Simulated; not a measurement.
**TePb (NiAs type): Wannier inputs, tried as typed**

Which of these Wannier inputs for TePb (NiAs type) end well? Each is run as it stands.

Method: plane waves, PAW; the settings change from run to run, as each input shows.

2 further runs of the same task are left out: 2 that didn't finish. Runs told in other sessions of the task aren't counted.

**1. The starting structure**

The structure is hexagonal, space group P6_3/mmc (No. 194). Conventional cell: a = 4.544 Å, b = 4.544 Å, c = 7.926 Å, α = 90.00°, β = 90.00°, γ = 120.00°. Pb (site symmetry -3m) is surrounded by 6 Te at 3.29 Å. Te (site symmetry -6m2) is surrounded by 6 Pb at 3.29 Å.

Coordinates:

```cif
data_structure
_symmetry_space_group_name_H-M 'P 1'
_symmetry_Int_Tables_number 1
_cell_length_a 4.5440
_cell_length_b 4.5440
_cell_length_c 7.9258
_cell_angle_alpha 90.000
_cell_angle_beta 90.000
_cell_angle_gamma 120.000
_cell_volume 141.72
loop_
_atom_site_label
_atom_site_type_symbol
_atom_site_fract_x
_atom_site_fract_y
_atom_site_fract_z
_atom_site_occupancy
Pb1 Pb 0.00000 0.00000 0.00000 1
Pb2 Pb 0.00000 0.00000 0.50000 1
Te1 Te 0.33333 0.66667 0.25000 1
Te2 Te 0.66667 0.33333 0.75000 1
```

The cell was relaxed beforehand with r2SCAN; those runs aren't shown. No run includes spin-orbit coupling, which matters for Pb, Te.

**2. Try 1**

Contents of input.yaml:

```yaml
crystal:
  lattice:
    - [4.5439515437, 0.0, 0.0]
    - [-2.2719757718, 3.9351774704, 0.0]
    - [0.0, 0.0, 7.9257636037]
  atoms:
    - { symbol: Pb, position: [0.0, 0.0, 0.0] }
    - { symbol: Pb, position: [0.0, 0.0, 0.5] }
    - { symbol: Te, position: [0.3333333333, 0.6666666667, 0.25] }
    - { symbol: Te, position: [0.6666666667, 0.3333333333, 0.75] }
kpoints:
  mp_grid: { grid: [6, 6, 4] }
  band_path:
    path:
      - [[0.0, 0.0, 0.0], [0.5, -4.527263539644e-18, 0.0], [0.3333333333333, 0.3333333333333, 0.0], [0.0, 0.0, 0.0], [0.0, 0.0, 0.5], [0.5, -4.527263539644e-18, 0.5], [0.3333333333333, 0.3333333333333, 0.5], [0.0, 0.0, 0.5]]
      - [[0.5, -4.527263539644e-18, 0.5], [0.5, -4.527263539644e-18, 0.0]]
      - [[0.3333333333333, 0.3333333333333, 0.5], [0.3333333333333, 0.3333333333333, 0.0]]
    npoints: 10
hamiltonian:
  xc: pbe
scf:
  occupations: { method: fermi_dirac, width: 0.02 }
  n_extra_bands: 8
output:
  forces: false
  stress: false
  eigenvalues: true
  wannier:
    kmesh: [6, 6, 2]
    projections: [{ species: Te, l: s, shell: 5 }, { species: Pb, l: p, shell: 6 }]
    minimise: true
    write_hr: true
    conv_tol: 1.0e-08
    max_iter: 3000
    disentanglement: { window: [-1.47, 20.59], frozen_window: [1.53, 9.39] }
  write_density: true
  write_potential: true
  elf: true
  volumetric_format: npy
```

On the command line:

```sh
> dft run input.yaml --threads 4 --pin off --max-ram 3686MiB --backend cpu --events-out ev --progress --plain --runs-dir out
```

Standard output:

```text
Warning: RAYON_NUM_THREADS=4 ignored (pool sized by the plan → 4); use --threads N
scf.n_extra_bands = 8 over 30 filled bands (N_el = 60.0): the run solves 38 bands
Engine: dft, aarch64-unknown-linux-gnu
Pseudopotentials: kind: paw
Pseudopotential: Pb, paw, valence charge 14, recommended cutoff 420 eV (normal), Pb.paw
Pseudopotential: Te, paw, valence charge 16, recommended cutoff 420 eV (normal), Te.paw
Functional definition: PBE
  parameter kappa = 0.804
  parameter beta = 0.06672455060314922
  exchange = pbe_x(kappa = kappa, mu = beta*pi^2/3)
  correlation = pbe_c(beta = beta)
Crystal: 4 atoms, lattice volume = 141.723 Å³
Basis set: ecut = 420 eV, 2805 PW (Γ)
Bands: 38, of which v1, the nominal top of the filled ones, is band 30 counted from 1 (29 counted from 0)
Symmetry: 24 space group operations
Space group: P63/mmc (ITA 194), of the structure as read, at distance tolerance 5.2e-5 Å
k-points: 21 of 144
Non-local potential: Pb, projectors of the file, l = 0: 2, l = 1: 2, l = 2: 2, l = 3: 2
Non-local potential: Te, projectors of the file, l = 0: 2, l = 1: 2, l = 2: 2, l = 3: 2
PAW form: soft (Blöchl's): semilocal exchange-correlation on the pseudo side does not see the compensation charge
PAW one-centre angular grid: Pb, 590 points (default); XC on 64 Gauss nodes
PAW one-centre angular grid: Te, 590 points (default); XC on 64 Gauss nodes
Initial density: superposition of atomic densities (neutral atoms: chi_scale 0, normalization atom), corrected by the library's trained network
Initial wavefunctions: pseudopotential atomic-orbital guess
Functional: x = pbe(κ = 0.804, μ = 0.2195149727645171), c = pbe(β = 0.06672455060314922)
SCF iter   1: F=—  HF=-37774.231780 eV  |F-HF|=—  |Δ(HF+E_count)|=         —  Δρ=8.77e-4  dr2=1.00e-3  ethr=1.77e-3  ⟨swp⟩=8.9  Hψ=3756  notcnv=0  defer=3
preconditioner: auto → Resta (q_TF=auto, 2.364 Å⁻¹)  ε∞=2.8  [insulator: Δε(μ)=0.058 eV  Ē_g=14.574 eV  σ=0.020 eV  W_gap=0.61  n_scr=34 (ndim 8)  ℏωp=19.7 eV  f_vac=0.030  D(μ)=0.30/eV (n_scr^D=0)  ε∞_Penn≈2.8]
SCF iter   2: F=—  HF=-37774.228663 eV  |F-HF|=—  |Δ(HF+E_count)|=   3.12e-3  Δρ=6.05e-4  dr2=3.97e-4  ethr=1.67e-6  ⟨swp⟩=3.2  Hψ=1967  notcnv=0  defer=38
SCF iter   3: F=—  HF=-37774.228969 eV  |F-HF|=—  |Δ(HF+E_count)|=   3.06e-4  Δρ=2.00e-4  dr2=4.48e-5  ethr=6.61e-7  ⟨swp⟩=2.8  Hψ=1347  notcnv=0  defer=38
SCF iter   4: F=—  HF=-37774.229044 eV  |F-HF|=—  |Δ(HF+E_count)|=   7.51e-5  Δρ=7.05e-5  dr2=6.06e-6  ethr=7.47e-8  ⟨swp⟩=2.0  Hψ=971  notcnv=0  defer=38
SCF iter   5: F=—  HF=-37774.229048 eV  |F-HF|=—  |Δ(HF+E_count)|=   3.86e-6  Δρ=3.51e-5  dr2=1.49e-6  ethr=1.01e-8  ⟨swp⟩=2.0  Hψ=970  notcnv=0  defer=38
SCF iter   6: F=-37774.229048 eV  HF=-37774.229048 eV  |F-HF|=3.70e-9  |Δ(HF+E_count)|=   3.19e-7  Δρ=5.32e-6  dr2=3.87e-8  ethr=1.67e-10  ⟨swp⟩=7.5  Hψ=3420  notcnv=0
SCF 1 converged in 6 iterations: F = -37774.229048 eV  dr2 = 3.87e-8
NSCF: frozen V_eff on 93 k-points
NSCF: frozen V_eff on 18 k-points
WARN: eigensolver did not converge in 3 slots of this pass, the one above among them; of largest residual over every band (k=11): 1 band(s) unlocked (lowest unlocked band 37, counted from 0; max residual 3.67e-6 eV among the unlocked bands, 3.67e-6 eV over every band); of lowest unlocked band (k=0): band 37
the Wannier pass solved 18 of the 72 points of its mesh, and has the states at the others by symmetry: states obtained by the crystal's operations at points that were solved too leave a residual of 2.43e-13 eV (read by the count's bands and the next), within 8.33e-6 eV
NSCF: frozen V_eff on 18 k-points
the Wannier pass solved 18 of the 72 points of its mesh, and has the states at the others by symmetry: states obtained by the crystal's operations at points that were solved too leave a residual of 4.84e-13 eV (read by the count's bands and the next), within 8.33e-6 eV
NSCF: frozen V_eff on 18 k-points
the Wannier pass solved 18 of the 72 points of its mesh, and has the states at the others by symmetry: states obtained by the crystal's operations at points that were solved too leave a residual of 5.48e-13 eV (read by the count's bands and the next), within 8.33e-6 eV
SCF converged after 6 iterations
Free energy (F): -37774.229048 eV
Harris-Foulkes:  -37774.229048 eV  (|F-HF|=3.70e-9)
Internal energy: -37774.228677 eV  (E = F + TS)
E sigma→0 (E₀):  -37774.228863 eV
Entropy (-TS):   -0.000370 eV (-0.093 meV/atom)
Fermi energy:    8.568035 eV
--- Per-component energies (eV) ---
  E_band       = -669.702513
  E_kinetic    = 934.697711
  E_local      = -4950.593261  (includes V_loc(G=0)·N_el)
  E_nonlocal   = 79.387493
  E_hartree    = 2581.787827
  E_xc         = -690.320270
  E_vxc        = -473.057364  (∫ρ·V_xc dr)
  E_paw        = -30132.473387  (= ΣΔE_a)
  E_vpaw       = -1423.696640  (= ΣTr[D̂ρ^β])
  E_aug_tail   = -0.000321  (compensation charges beyond the density's cutoff)
  E_ewald      = -5596.714468
  E_smearing   = -0.000370  (= −TS)
  E_closure    = -0.000000  (closes the sum)
  Σ components = -37774.229048   (vs F -37774.229048, Δ=0.00e0)
--- Band table (eV; the first three rows and the last of 21) ---
  k-point 0: bands = ["-28.0454", "-28.0452", "-28.0427", "-28.0427", "-28.0424", "-28.0424", "-28.0235", "-28.0235", "-28.0234", "-28.0234", "-8.7570", "-8.7396", "-8.7396", "-8.7261", "-8.7261", "-8.7182", "-8.7182", "-8.6949", "-8.6949", "-8.6767", "-3.7153", "-2.4745", "-0.4610", "2.0542", "6.4721", "6.8595", "6.8595", "7.3959", "7.3959", "8.4175", "8.5921", "10.4897", "10.4897", "10.8236", "10.8236", "12.8737", "12.9413", "14.4850"]
  k-point 1: bands = ["-28.0454", "-28.0452", "-28.0426", "-28.0426", "-28.0424", "-28.0424", "-28.0234", "-28.0234", "-28.0234", "-28.0234", "-8.7452", "-8.7369", "-8.7369", "-8.7275", "-8.7275", "-8.7156", "-8.7156", "-8.6989", "-8.6989", "-8.6884", "-3.5965", "-2.7748", "-0.0057", "1.7064", "6.6454", "6.9351", "6.9351", "7.3153", "7.3153", "7.7058", "9.4689", "10.4878", "10.4878", "10.7258", "10.7258", "11.7992", "13.7115", "14.8044"]
  k-point 2: bands = ["-28.0453", "-28.0453", "-28.0425", "-28.0425", "-28.0425", "-28.0425", "-28.0234", "-28.0234", "-28.0234", "-28.0234", "-8.7315", "-8.7315", "-8.7315", "-8.7315", "-8.7168", "-8.7168", "-8.7079", "-8.7079", "-8.7079", "-8.7079", "-3.2562", "-3.2562", "0.8859", "0.8859", "7.0840", "7.0840", "7.1225", "7.1225", "7.1225", "7.1225", "10.5600", "10.5600", "10.5600", "10.5600", "10.5762", "10.5762", "15.0007", "15.0007"]
  k-point 20: bands = ["-28.0449", "-28.0449", "-28.0427", "-28.0427", "-28.0427", "-28.0427", "-28.0231", "-28.0231", "-28.0230", "-28.0230", "-8.7434", "-8.7434", "-8.7296", "-8.7296", "-8.7103", "-8.7103", "-8.7086", "-8.7086", "-8.7041", "-8.7041", "-2.1007", "-2.1007", "-0.0488", "-0.0488", "4.4076", "4.4076", "6.2729", "6.2729", "6.8865", "6.8865", "8.7706", "8.7706", "11.7282", "11.7282", "13.6524", "13.6524", "14.6770", "14.6770"]
Error: a combination of the trial orbitals is all but absent from the optimal subspace at ik = 0: its weight there is 1.8e-15 of the largest combination's or less, which the computation cannot tell from zero, so that the projections give no starting gauge (the trial orbitals are those of output.wannier.projections, and ik = 0 is k-point 1 of the .win and .amn files); move output.wannier.disentanglement.frozen_window, whose bands are always kept in the subspace
```

It took 25 s on 4 threads of Arm Neoverse V1, shared host; peak memory 0.57 GiB.

What is wrong: It ended in an error. Some combination of the trial orbitals has almost no weight, at one k point, in the states chosen from the window. Cure: choose trial orbitals that match the bands, or move the windows as the message advises.

**3. Try 2**

Edit input.yaml of step 2 so:

```diff
@@ -19,3 +19,3 @@
 hamiltonian:
-  xc: pbe
+  xc: r2scan
 scf:
@@ -34,3 +34,3 @@
     max_iter: 3000
-    disentanglement: { window: [-1.47, 20.59], frozen_window: [1.53, 9.39] }
+    disentanglement: { window: [-1.6, 20.78], frozen_window: [1.4, 9.58] }
   write_density: true
```

On the command line:

```sh
> dft run input.yaml --threads 4 --pin off --max-ram 3686MiB --backend cpu --events-out ev --progress --plain --runs-dir out
```

Standard output:

```text
Warning: RAYON_NUM_THREADS=4 ignored (pool sized by the plan → 4); use --threads N
scf.n_extra_bands = 8 over 30 filled bands (N_el = 60.0): the run solves 38 bands
[... 2 set-up lines as earlier in the session ...]
Pseudopotential: Pb, paw, valence charge 14, recommended cutoff 500 eV (meta_gga), Pb.paw
Pseudopotential: Te, paw, valence charge 16, recommended cutoff 500 eV (meta_gga), Te.paw
Functional definition: r2SCAN
  parameter k0 = 0.174
  parameter k1 = 0.065
  parameter a1 = 4.9479
  exchange = r2scan_x(k0 = k0, k1 = k1, a1 = a1)
  correlation = r2scan_c
Crystal: 4 atoms, lattice volume = 141.723 Å³
Basis set: ecut = 500 eV, 3611 PW (Γ), exchange–correlation on 144×144×240 points (64 copies of the dense FFT grid, shifted against one another)
Bands: 38, of which v1, the nominal top of the filled ones, is band 30 counted from 1 (29 counted from 0)
[... 2 set-up lines as earlier in the session ...]
k-points: 21 of 144
[... 3 set-up lines as earlier in the session ...]
PAW frozen core: Pb, regenerated for the run's functional (the file was generated under x = pbe(κ = 0.804, μ = 0.2195149727645171), c = pbe(β = 0.06672455060314922))
PAW frozen core: Te, regenerated for the run's functional (the file was generated under x = pbe(κ = 0.804, μ = 0.2195149727645171), c = pbe(β = 0.06672455060314922))
PAW one-centre angular grid: Pb, 590 points (default); XC on 160 Gauss nodes
PAW one-centre angular grid: Te, 590 points (default); XC on 160 Gauss nodes
[... 2 set-up lines as earlier in the session ...]
Functional: x = r2scan, c = r2scan; τ floored in thin density (d = 2e-4 eV/Å³)
SCF iter   1: F=—  HF=-37833.205585 eV  |F-HF|=—  |Δ(HF+E_count)|=         —  Δρ=4.69e-3  dr2=2.45e-2  dr2_τ=2.16e-3  ethr=1.77e-3  ⟨swp⟩=8.8  Hψ=3913  notcnv=0
preconditioner: auto → Resta (q_TF=auto, 2.364 Å⁻¹)  ε∞=2.7  [insulator: Δε(μ)=0.365 eV  Ē_g=15.343 eV  σ=0.020 eV  W_gap=1.00  n_scr=34 (ndim 8)  ℏωp=19.7 eV  f_vac=0.029  D(μ)=0.00/eV (n_scr^D=0)  ε∞_Penn≈2.7]
SCF iter   2: F=—  HF=-37833.210559 eV  |F-HF|=—  |Δ(HF+E_count)|=   4.97e-3  Δρ=1.98e-3  dr2=5.75e-3  dr2_τ=1.67e-4  ethr=4.08e-5  ⟨swp⟩=2.8  Hψ=1564  notcnv=0  defer=39
SCF iter   3: F=—  HF=-37833.210735 eV  |F-HF|=—  |Δ(HF+E_count)|=   1.76e-4  Δρ=4.99e-4  dr2=3.25e-4  dr2_τ=1.79e-5  ethr=9.59e-6  ⟨swp⟩=2.0  Hψ=1308  notcnv=0  defer=39
SCF iter   4: F=—  HF=-37833.210930 eV  |F-HF|=—  |Δ(HF+E_count)|=   1.95e-4  Δρ=1.31e-4  dr2=2.02e-5  dr2_τ=4.30e-7  ethr=5.42e-7  ⟨swp⟩=2.0  Hψ=969  notcnv=0  defer=39
SCF iter   5: F=—  HF=-37833.210907 eV  |F-HF|=—  |Δ(HF+E_count)|=   2.26e-5  Δρ=3.53e-5  dr2=2.69e-6  dr2_τ=4.51e-8  ethr=3.37e-8  ⟨swp⟩=2.0  Hψ=1384  notcnv=0  defer=39
SCF iter   6: F=-37833.210908 eV  HF=-37833.210908 eV  |F-HF|=8.65e-8  |Δ(HF+E_count)|=   6.75e-7  Δρ=8.87e-6  dr2=9.96e-8  dr2_τ=2.51e-9  ethr=1.67e-10  ⟨swp⟩=7.5  Hψ=3602  notcnv=0
SCF 1 converged in 6 iterations: F = -37833.210908 eV  dr2 = 9.96e-8
NSCF: frozen V_eff on 93 k-points
NSCF: frozen V_eff on 18 k-points
WARN: eigensolver did not converge in 2 slots of this pass, the one above among them; of largest residual over every band (k=0): 1 band(s) unlocked (lowest unlocked band 37, counted from 0; max residual 7.62e-5 eV among the unlocked bands, 7.62e-5 eV over every band); of lowest unlocked band (k=0): band 37
the Wannier pass solved 18 of the 72 points of its mesh, and has the states at the others by symmetry: states obtained by the crystal's operations at points that were solved too leave a residual of 3.14e-13 eV (read by the count's bands and the next), within 8.33e-6 eV
NSCF: frozen V_eff on 18 k-points
the Wannier pass solved 18 of the 72 points of its mesh, and has the states at the others by symmetry: states obtained by the crystal's operations at points that were solved too leave a residual of 3.68e-13 eV (read by the count's bands and the next), within 8.33e-6 eV
NSCF: frozen V_eff on 18 k-points
the Wannier pass solved 18 of the 72 points of its mesh, and has the states at the others by symmetry: states obtained by the crystal's operations at points that were solved too leave a residual of 4.69e-13 eV (read by the count's bands and the next), within 8.33e-6 eV
SCF converged after 6 iterations
Free energy (F): -37833.210908 eV
Harris-Foulkes:  -37833.210908 eV  (|F-HF|=8.65e-8)
Internal energy: -37833.210907 eV  (E = F + TS)
E sigma→0 (E₀):  -37833.210908 eV
Entropy (-TS):   -0.000001 eV (-0.000 meV/atom)
Fermi energy:    8.593227 eV
--- Per-component energies (eV) ---
  E_band       = -711.629991
  E_kinetic    = 933.149964
  E_local      = -4954.816479  (includes V_loc(G=0)·N_el)
  E_nonlocal   = 80.899826
  E_hartree    = 2585.559993
  E_xc         = -647.322110
  E_vxc        = -513.493694  (∫ρ·V_xc dr)
  E_paw        = -30236.468312  (= ΣΔE_a)
  E_vpaw       = -1463.146376  (= ΣTr[D̂ρ^β])
  E_aug_tail   = -0.000036  (compensation charges beyond the density's cutoff)
  E_vtau       = 34.646747  (kinetic-family band-sum trace: ∫τ·v_τ [+ j·A + Jᵃ·Aᵃ] dr)
  E_ewald      = -5596.714468
  E_core_change = 2.500716  (= ΣΔE_core)
  E_smearing   = -0.000001  (= −TS)
  E_closure    = -0.000000  (closes the sum)
  Σ components = -37833.210908   (vs F -37833.210908, Δ=0.00e0)
--- Band table (eV; the first three rows and the last of 21) ---
  k-point 0: bands = ["-28.9973", "-28.9970", "-28.9959", "-28.9959", "-28.9955", "-28.9955", "-28.9754", "-28.9754", "-28.9753", "-28.9753", "-9.5839", "-9.5633", "-9.5633", "-9.5480", "-9.5480", "-9.5423", "-9.5423", "-9.5189", "-9.5189", "-9.5043", "-4.3176", "-3.0074", "-0.8903", "1.8700", "6.1944", "6.6065", "6.6065", "7.1568", "7.1568", "8.3056", "8.7777", "10.5427", "10.5427", "10.9069", "10.9069", "13.0530", "13.2050", "14.7579"]
  k-point 1: bands = ["-28.9972", "-28.9971", "-28.9958", "-28.9958", "-28.9956", "-28.9956", "-28.9754", "-28.9754", "-28.9754", "-28.9754", "-9.5722", "-9.5602", "-9.5602", "-9.5496", "-9.5496", "-9.5398", "-9.5398", "-9.5231", "-9.5231", "-9.5159", "-4.1926", "-3.3258", "-0.4006", "1.4744", "6.4187", "6.6838", "6.6838", "7.0737", "7.0737", "7.6460", "9.5905", "10.5455", "10.5455", "10.8040", "10.8040", "11.9842", "14.0078", "15.0440"]
  k-point 2: bands = ["-28.9971", "-28.9971", "-28.9957", "-28.9957", "-28.9957", "-28.9957", "-28.9754", "-28.9754", "-28.9754", "-28.9754", "-9.5540", "-9.5540", "-9.5540", "-9.5540", "-9.5440", "-9.5440", "-9.5323", "-9.5323", "-9.5323", "-9.5323", "-3.8341", "-3.8341", "0.5658", "0.5658", "6.8757", "6.8757", "6.8757", "6.8757", "6.9496", "6.9496", "10.6277", "10.6277", "10.6277", "10.6277", "10.7331", "10.7331", "15.3612", "15.3612"]
  k-point 20: bands = ["-28.9967", "-28.9967", "-28.9959", "-28.9959", "-28.9958", "-28.9958", "-28.9749", "-28.9749", "-28.9748", "-28.9748", "-9.5689", "-9.5689", "-9.5538", "-9.5538", "-9.5339", "-9.5339", "-9.5322", "-9.5322", "-9.5314", "-9.5314", "-2.6056", "-2.6056", "-0.4454", "-0.4454", "4.1140", "4.1140", "6.0745", "6.0745", "6.6328", "6.6328", "8.8525", "8.8525", "11.8514", "11.8514", "13.8931", "13.8931", "14.9212", "14.9212"]
Error: a combination of the trial orbitals is all but absent from the optimal subspace at ik = 0: its weight there is 1.8e-15 of the largest combination's or less, which the computation cannot tell from zero, so that the projections give no starting gauge (the trial orbitals are those of output.wannier.projections, and ik = 0 is k-point 1 of the .win and .amn files); move output.wannier.disentanglement.frozen_window, whose bands are always kept in the subspace
```

Wall time 26 s (4 threads of Arm Neoverse V1, shared host); peak memory 0.86 GiB.

Diagnosis: It ended in an error. Some combination of the trial orbitals has almost no weight, at one k point, in the states chosen from the window. Fix: choose trial orbitals that match the bands, or move the windows as the message advises.

(Part 1 of 2 ends here.)
